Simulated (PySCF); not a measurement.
# C₆H₇NO: NMR shifts and electronic excitations in gas and solvents

Aim: compute the NMR shifts and electronic excitations of C₆H₇NO (`C#CC1(C(N)=O)CC1`), and see what a dielectric continuum does where one was used.

Programs: PySCF 2.14.0, with density-fitted response routines of our own. Each step states its level of theory. These are calculated values for one molecule, in the gas phase or a continuum, unless marked as measured. Atoms count from 0, in the outputs and in this text.

## 1. Starting geometry

15 atoms, charge 0, multiplicity 1; geometry from: GFN2-xTB. The atoms were then displaced at random by about 0.01 Å, so the start is not that level's minimum.

Bonds of the start (Å): C0–C1 1.23, C1–C2 1.44, C2–C3 1.45, C3–N4 1.36, C3–O5 1.24, C2–C6 1.52, C6–C7 1.48, C7–C2 1.53, C0–H8 1.03, N4–H9 1.01, N4–H10 1.01, C6–H11 1.08, C6–H12 1.12, C7–H13 1.05, C7–H14 1.09.

## 2. Relaxing the molecule at PBE0-D3(BJ)/def2-SVP

The job: settings as JSON, then the geometry in Å.

```
{"job": {"xc": "PBE0", "basis": "def2-SVP", "d3": "d3bj", "grid": 1, "shake": 0.01, "kind": "geom"}, "charge": 0, "multiplicity": 1}
C      1.969990    -0.996660     1.338080
C      1.094600    -0.455630     0.663640
C      0.068370     0.166200    -0.138800
C     -1.281540    -0.359930    -0.008020
N     -1.462180    -1.388480     0.861300
O     -2.244070     0.098070    -0.642810
C      0.216640     1.655000    -0.405250
C      0.489960     0.698210    -1.506970
H      2.698280    -1.411650     1.934380
H     -2.374540    -1.786090     1.013490
H     -0.685140    -1.746230     1.396660
H      1.043230     2.178710     0.053360
H     -0.749190     2.217800    -0.439620
H      1.476320     0.537940    -1.816420
H     -0.276080     0.575350    -2.274350
```

Launch:

```console
> OMP_NUM_THREADS=1 python probes_run.py task.json out
```

One launch serves the whole session: the jobs run in the order shown.

The log of the run:

```text
step   0  E = -362.07466869  max force = 0.071361
step   1  E = -362.08011264  max force = 0.020018
step   2  E = -362.08176062  max force = 0.010275
step   3  E = -362.08242796  max force = 0.010990
step   4  E = -362.08282948  max force = 0.007686
step   5  E = -362.08317865  max force = 0.003139
step   6  E = -362.08321038  max force = 0.001368
step   7  E = -362.08322845  max force = 0.000335
step   8  E = -362.08323200  max force = 0.000156
optimisation converged
```

It took 57 s on 1 thread of Intel Xeon 6975P-C, shared host; peak memory 0.6 GiB.

The steps of the relaxation:

| step | energy from step 0 (eV) | largest force component (eV/Å) |
| --- | --- | --- |
| 0 | 0.0000 | 3.6695 |
| 1 | -0.1481 | 1.0294 |
| 2 | -0.1930 | 0.5284 |
| 3 | -0.2111 | 0.5651 |
| 4 | -0.2221 | 0.3952 |
| 5 | -0.2316 | 0.1614 |
| 6 | -0.2324 | 0.0703 |
| 7 | -0.2329 | 0.0172 |
| 8 | -0.2330 | 0.0080 |

Distances of close pairs at the start and the end, largest changes first:

| bond | before (Å) | after (Å) | change (Å) |
| --- | --- | --- | --- |
| C2–C3 | 1.455 | 1.516 | +0.061 |
| C7–H13 | 1.046 | 1.092 | +0.046 |
| C0–H8 | 1.029 | 1.074 | +0.046 |
| C6–H12 | 1.118 | 1.092 | -0.026 |
| C3–O5 | 1.241 | 1.216 | -0.025 |
| C0–C1 | 1.230 | 1.213 | -0.017 |
| C6–H11 | 1.081 | 1.092 | +0.011 |
| C3–N4 | 1.359 | 1.350 | -0.009 |

The final coordinates are the input of the step that follows.

| at the end point | value |
| --- | --- |
| point group (found at 0.08 Å tolerance) | Cs |
| rotational constants (GHz, main isotopes) | 2.859, 2.106, 1.338 |
| dipole moment (D) | 2.90 |

## 3. Nuclear shieldings: PBE0/pcSseg-1 in acetone

The job: settings as JSON, then the geometry in Å.

```
{"job": {"kind": "nmr", "xc": "PBE0", "basis": "pcSseg-1", "solvent": "acetone", "pop": true}, "charge": 0, "multiplicity": 1}
C      1.903648    -0.972120     1.471912
C      1.095057    -0.442854     0.738181
C      0.113785     0.165296    -0.119706
C     -1.311664    -0.347871    -0.066143
N     -1.531315    -1.354817     0.805676
O     -2.175113     0.133120    -0.773683
C      0.234835     1.649929    -0.433498
C      0.548633     0.664707    -1.490601
H      2.631987    -1.432555     2.113377
H     -2.468078    -1.725571     0.884842
H     -0.787148    -1.720126     1.383996
H      1.052950     2.181797     0.056532
H     -0.719605     2.176697    -0.503841
H      1.591921     0.488631    -1.760423
H     -0.192685     0.520618    -2.279963
```

Level: GIAO PBE0/pcSseg-1 NMR shielding, non-relativistic, IEF-PCM acetone.

The log of the run:

```text
coarse grid: 13008 points
cycle   1  E = -362.1132294371  dE =  1.409e+00  |g| = 8.369e-01  |ddm| = 3.759e+00
cycle   2  E = -361.8054876659  dE =  3.077e-01  |g| = 1.526e+00  |ddm| = 2.486e+00
cycle   3  E = -362.2422062120  dE = -4.367e-01  |g| = 1.902e-01  |ddm| = 1.894e+00
cycle   4  E = -362.2493989497  dE = -7.193e-03  |g| = 6.547e-02  |ddm| = 1.998e-01
cycle   5  E = -362.2501161634  dE = -7.172e-04  |g| = 2.921e-02  |ddm| = 5.573e-02
cycle   6  E = -362.2503026224  dE = -1.865e-04  |g| = 8.268e-03  |ddm| = 2.724e-02
cycle   7  E = -362.2503179857  dE = -1.536e-05  |g| = 2.382e-03  |ddm| = 7.357e-03
cycle   8  E = -362.2503192299  dE = -1.244e-06  |g| = 3.434e-04  |ddm| = 2.137e-03
final grid: 127056 points
cycle   9  E = -362.3063310103  dE = -2.900e-05  |g| = 1.109e-02  |ddm| = 6.075e-02
cycle  10  E = -362.3062850789  dE =  4.593e-05  |g| = 1.925e-02  |ddm| = 2.892e-02
cycle  11  E = -362.3063555749  dE = -7.050e-05  |g| = 2.082e-03  |ddm| = 1.830e-02
cycle  12  E = -362.3063564666  dE = -8.917e-07  |g| = 3.392e-04  |ddm| = 1.865e-03
cycle  13  E = -362.3063564838  dE = -1.724e-08  |g| = 2.201e-04  |ddm| = 4.228e-04
cycle  14  E = -362.3063564949  dE = -1.105e-08  |g| = 6.013e-05  |ddm| = 2.030e-04
cycle  15  E = -362.3063564958  dE = -8.959e-10  |g| = 9.351e-06  |ddm| = 5.735e-05
converged SCF energy = -362.3063564958

GIAO shielding tensors (ppm)
atom      isotropic    diamagn.    paramagn.     s11        s22        s33       span
  0 C      106.883     259.424    -152.541     28.953     43.407    248.289    219.335
  1 C       95.689     251.608    -155.918     -6.789     -2.847    296.705    303.494
  2 C      169.184     256.960     -87.775    137.090    145.007    225.456     88.365
  3 C       10.628     241.819    -231.191    -64.968     -1.157     98.010    162.979
  4 N      142.152     324.498    -182.346     33.162    167.445    225.850    192.688
  5 O        3.094     402.392    -399.298   -228.076   -127.979    365.338    593.413
  6 C      162.439     249.631     -87.191    129.051    171.123    187.145     58.094
  7 C      162.425     249.661     -87.236    128.978    171.112    187.183     58.205
  8 H       28.651      33.101      -4.450     23.358     23.420     39.176     15.818
  9 H       26.044      28.520      -2.477     21.356     21.877     34.899     13.543
 10 H       24.395      31.998      -7.604     17.612     26.935     28.636     11.024
 11 H       29.983      29.665       0.318     24.573     26.875     38.502     13.929
 12 H       29.905      29.992      -0.088     24.180     27.527     38.008     13.828
 13 H       29.983      29.669       0.314     24.571     26.878     38.500     13.929
 14 H       29.901      30.006      -0.104     24.166     27.534     38.004     13.839
```

Run time: 16 s. Hardware: 1 thread of Intel Xeon 6975P-C, shared host; peak memory 0.83 GiB.

The references, computed at this level on geometries of the same kind, shield at (ppm): 1H TMS 31.24, 13C TMS 185.4, 15N NH3 268.4, 17O H2O 342.8. Their shielding less the atom's gives the shift. The references are single molecules in the same continuum, so shifts against H2O, NH3, PH3, H3PO4 or CFCl3 are not on the usual liquid scales and can be off by tens of ppm. Atoms listed in one row are averaged.

| atoms | environment | σ (ppm) | δ (ppm) |
| --- | --- | --- | --- |
| C3 | amide carbonyl carbon | 10.6 | 174.8 |
| C1 | alkyne carbon | 95.7 | 89.7 |
| C0 | terminal alkyne carbon | 106.9 | 78.5 |
| C6, C7 | three-membered-ring carbon | 162.4 | 23.0 |
| C2 | three-membered-ring carbon | 169.2 | 16.2 |
| H10 | hydrogen on an amide-type nitrogen | 24.39 | 6.85 |
| H9 | hydrogen on an amide-type nitrogen | 26.04 | 5.20 |
| H8 | hydrogen on a terminal alkyne carbon | 28.65 | 2.59 |
| H12, H14 | hydrogen on a three-membered-ring carbon | 29.90 | 1.34 |
| H11, H13 | hydrogen on a three-membered-ring carbon | 29.98 | 1.26 |
| N4 | amide-type nitrogen | 142.2 | 126.3 |
| O5 | amide-type carbonyl oxygen | 3.1 | 339.7 |

Charges from the same density, by scheme (e):

| atoms | Mulliken | IAO | Hirshfeld | ESP fit |
| --- | --- | --- | --- | --- |
| C0 | -0.40 | -0.26 | -0.12 | -0.46 |
| C1 | 0.43 | -0.05 | -0.05 | 0.01 |
| C2 | -0.64 | -0.07 | 0.00 | -0.06 |
| C3 | 0.58 | 0.45 | 0.17 | 0.72 |
| N4 | -0.41 | -0.49 | -0.16 | -0.91 |
| O5 | -0.50 | -0.56 | -0.33 | -0.60 |
| C6, C7 | -0.12 | -0.26 | -0.07 | -0.28 |

Mayer bond orders: C0–C1 2.38, C1–C2 0.93, C2–C3 0.91, C3–N4 1.30, C3–O5 1.85, C2–C6 0.91, C6–C7 0.98, C7–C2 0.91.

Ring of atoms C2, C6, C7: NICS(0) -45.2, NICS(1) -8.7, NICS(1)zz -24.4 ppm (means of both faces).

In rings of three or four atoms NICS is ruled by the nearby σ bonds, so it says little on aromaticity.

## 4. Nuclear shieldings: PBE0/pcSseg-1 in chloroform

Settings changed since step 3:

```diff
@@ -1,2 +1,2 @@
-{"job": {"kind": "nmr", "xc": "PBE0", "basis": "pcSseg-1", "solvent": "acetone", "pop": true}, "charge": 0, "multiplicity": 1}
+{"job": {"kind": "nmr", "xc": "PBE0", "basis": "pcSseg-1", "solvent": "chloroform", "pop": false}, "charge": 0, "multiplicity": 1}
 C      1.903648    -0.972120     1.471912
```

With the program's defaults for keys left out, this is: GIAO PBE0/pcSseg-1 NMR shielding, non-relativistic, IEF-PCM chloroform.

The log of the run:

```text
coarse grid: 13008 points
cycle   1  E = -362.1071969093  dE =  1.415e+00  |g| = 8.418e-01  |ddm| = 3.759e+00
cycle   2  E = -361.7708071378  dE =  3.364e-01  |g| = 1.573e+00  |ddm| = 2.616e+00
cycle   3  E = -362.2382056457  dE = -4.674e-01  |g| = 1.984e-01  |ddm| = 2.013e+00
cycle   4  E = -362.2460568651  dE = -7.851e-03  |g| = 6.932e-02  |ddm| = 2.145e-01
cycle   5  E = -362.2468428098  dE = -7.859e-04  |g| = 3.258e-02  |ddm| = 6.018e-02
cycle   6  E = -362.2470759236  dE = -2.331e-04  |g| = 9.161e-03  |ddm| = 2.980e-02
cycle   7  E = -362.2470949547  dE = -1.903e-05  |g| = 2.514e-03  |ddm| = 8.223e-03
cycle   8  E = -362.2470963306  dE = -1.376e-06  |g| = 3.731e-04  |ddm| = 2.300e-03
final grid: 127056 points
cycle   9  E = -362.3031268048  dE = -2.837e-05  |g| = 1.124e-02  |ddm| = 6.074e-02
cycle  10  E = -362.3030768637  dE =  4.994e-05  |g| = 1.984e-02  |ddm| = 2.997e-02
cycle  11  E = -362.3031519133  dE = -7.505e-05  |g| = 2.194e-03  |ddm| = 1.929e-02
cycle  12  E = -362.3031529021  dE = -9.887e-07  |g| = 3.675e-04  |ddm| = 1.971e-03
cycle  13  E = -362.3031529227  dE = -2.066e-08  |g| = 2.330e-04  |ddm| = 4.525e-04
cycle  14  E = -362.3031529352  dE = -1.247e-08  |g| = 6.242e-05  |ddm| = 2.155e-04
cycle  15  E = -362.3031529362  dE = -9.705e-10  |g| = 9.556e-06  |ddm| = 6.046e-05
converged SCF energy = -362.3031529362

GIAO shielding tensors (ppm)
atom      isotropic    diamagn.    paramagn.     s11        s22        s33       span
  0 C      107.570     259.736    -152.166     30.098     44.375    248.237    218.139
  1 C       95.376     251.502    -156.126     -7.139     -3.465    296.733    303.872
  2 C      169.205     256.795     -87.590    137.112    145.080    225.422     88.310
  3 C       11.369     241.864    -230.495    -66.437      2.657     97.888    164.325
  4 N      144.068     324.408    -180.340     37.274    167.090    227.840    190.566
  5 O       -5.116     401.974    -407.090   -242.335   -138.272    365.260    607.595
  6 C      162.363     249.645     -87.281    128.912    171.058    187.119     58.207
  7 C      162.348     249.672     -87.325    128.836    171.050    187.157     58.321
  8 H       28.785      33.204      -4.419     23.528     23.580     39.247     15.719
  9 H       26.215      28.698      -2.483     21.522     22.079     35.044     13.522
 10 H       24.547      32.144      -7.598     17.706     27.132     28.802     11.096
 11 H       30.047      29.736       0.312     24.656     26.966     38.520     13.864
 12 H       29.872      29.957      -0.085     24.155     27.478     37.984     13.829
 13 H       30.047      29.740       0.307     24.653     26.969     38.518     13.865
 14 H       29.867      29.968      -0.101     24.138     27.483     37.979     13.841
```

Run time: 16 s. Hardware: 1 thread of Intel Xeon 6975P-C, shared host; peak memory 0.87 GiB.

This run: δ C3 173.8, C1 89.8, C0 77.6, C6 22.8, H10 6.70, H9 5.03 ppm (means over like atoms).

[end of part 1 of 2]
